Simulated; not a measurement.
# CH9NOSi2: the cost of one run

Computed with an electronic-structure code, Gaussian basis. Level: PBE0-D4/def2-TZVP structures, single points in def2-TZVPP, no counterpoise correction.

Levels: SPW92, PBE-D4, BLYP-D4, r2SCAN-D4, B97M-V, PBE0-D4, B3LYP-D4, r2SCAN0-D4, BHLYP-D4, CAM-B3LYP-D4, wB97X-V, wB97M-V, B2PLYP, PBE-QIDH, RPA on PBE, Hartree-Fock, MP2, CCSD, CCSD(T).

Cores are frozen in the correlated methods. B3LYP uses VWN-RPA correlation. B2PLYP carries no dispersion term here.

94 further runs of the same task are left out: 94 set aside as unsound or not needed.

## Step 1: The system as given

The complex: 16 atoms, charge 0, spin multiplicity 1.

Atoms are counted from 1 here; the program's logs count them from 0.

Bond lengths: Si1–O3 1.643 Å, Si1–H5 1.485 Å, Si1–H6 1.480 Å, Si1–N8 1.701 Å, H2–H7 0.747 Å, O3–Si4 1.630 Å, Si4–H10 1.488 Å, Si4–H11 1.488 Å, Si4–H12 1.483 Å, N8–C9 1.447 Å, N8–H13 1.007 Å, C9–H14 1.093 Å, C9–H15 1.097 Å, C9–H16 1.094 Å. Angles: O3–Si1–H5 107.0°, O3–Si1–H6 106.0°, O3–Si1–N8 116.0°, H5–Si1–H6 113.5°, H5–Si1–N8 107.1°, H6–Si1–N8 107.5°, Si1–O3–Si4 145.9°, O3–Si4–H10 110.5°, O3–Si4–H11 110.6°, O3–Si4–H12 108.7°, H10–Si4–H11 108.5°, H10–Si4–H12 109.3°, H11–Si4–H12 109.2°, Si1–N8–C9 125.0°, Si1–N8–H13 118.7°, C9–N8–H13 113.9°, N8–C9–H14 109.4°, N8–C9–H15 113.3° and more.

Geometry (Å):

```mol
CH11NOSi2
  3D, bonds by distance, orders not assigned

 16 14  0  0  0  0  0  0  0  0999 V2000
   -1.6002    0.3668    0.4318 Si  0  0
    3.1179    0.3962    0.7306 H   0  0
   -1.0979    0.9921   -1.0018 O   0  0
    0.1852    1.3682   -1.9343 Si  0  0
   -1.0087    1.2073    1.5043 H   0  0
   -3.0796    0.4092    0.3982 H   0  0
    2.7824    0.9764    0.4018 H   0  0
   -1.1406   -1.2406    0.7450 N   0  0
    0.1801   -1.6608    1.1615 C   0  0
    0.9620    0.1449   -2.2712 H   0  0
    1.0855    2.3183   -1.2260 H   0  0
   -0.3041    1.9988   -3.1847 H   0  0
   -1.7095   -1.9864    0.3775 H   0  0
    0.6897   -0.8255    1.6481 H   0  0
    0.8124   -1.9907    0.3283 H   0  0
    0.1255   -2.4743    1.8909 H   0  0
  1  3  8  0
  1  5  8  0
  1  6  8  0
  1  8  8  0
  2  7  8  0
  3  4  8  0
  4 10  8  0
  4 11  8  0
  4 12  8  0
  8  9  8  0
  8 13  8  0
  9 14  8  0
  9 15  8  0
  9 16  8  0
M  END
```

Its parts: CH9NOSi2 holds atoms 1, 3, 4, 5, 6, 8, 9, 10, 11, 12, 13, 14, 15, 16; H2 holds atoms 2, 7. Each part counts its atoms afresh in its own runs.

## Step 2: Relaxing CH9NOSi2 alone

relax-a/in.yaml

```yaml
crystal:
  periodic: [false, false, false]
  atoms:
    - {symbol: Si, position_ang: [-1.600169, 0.366829, 0.431801]}
    - {symbol: O, position_ang: [-1.097875, 0.992061, -1.001769]}
    - {symbol: Si, position_ang: [0.185199, 1.368202, -1.934314]}
    - {symbol: H, position_ang: [-1.008727, 1.207324, 1.504302]}
    - {symbol: H, position_ang: [-3.079564, 0.409182, 0.398225]}
    - {symbol: N, position_ang: [-1.140620, -1.240620, 0.745013]}
    - {symbol: C, position_ang: [0.180103, -1.660786, 1.161507]}
    - {symbol: H, position_ang: [0.961980, 0.144936, -2.271155]}
    - {symbol: H, position_ang: [1.085514, 2.318342, -1.225957]}
    - {symbol: H, position_ang: [-0.304130, 1.998835, -3.184689]}
    - {symbol: H, position_ang: [-1.709499, -1.986369, 0.377453]}
    - {symbol: H, position_ang: [0.689653, -0.825528, 1.648094]}
    - {symbol: H, position_ang: [0.812376, -1.990716, 0.328254]}
    - {symbol: H, position_ang: [0.125484, -2.474350, 1.890860]}
basis:
  gaussian: {orbitals: def2-TZVP}
hamiltonian: {xc: pbe0, dispersion: d4}
relax: {f_tol: 0.005, max_steps: 200}
```

The run is started by

```sh
dft run in.yaml --threads 8 --pin off --events-out ev --progress --plain --max-ram 19148MiB
```

**Question.** How long does this run take on 8 threads of Intel Xeon at 2.50GHz, shared host?

About 1.9 min.
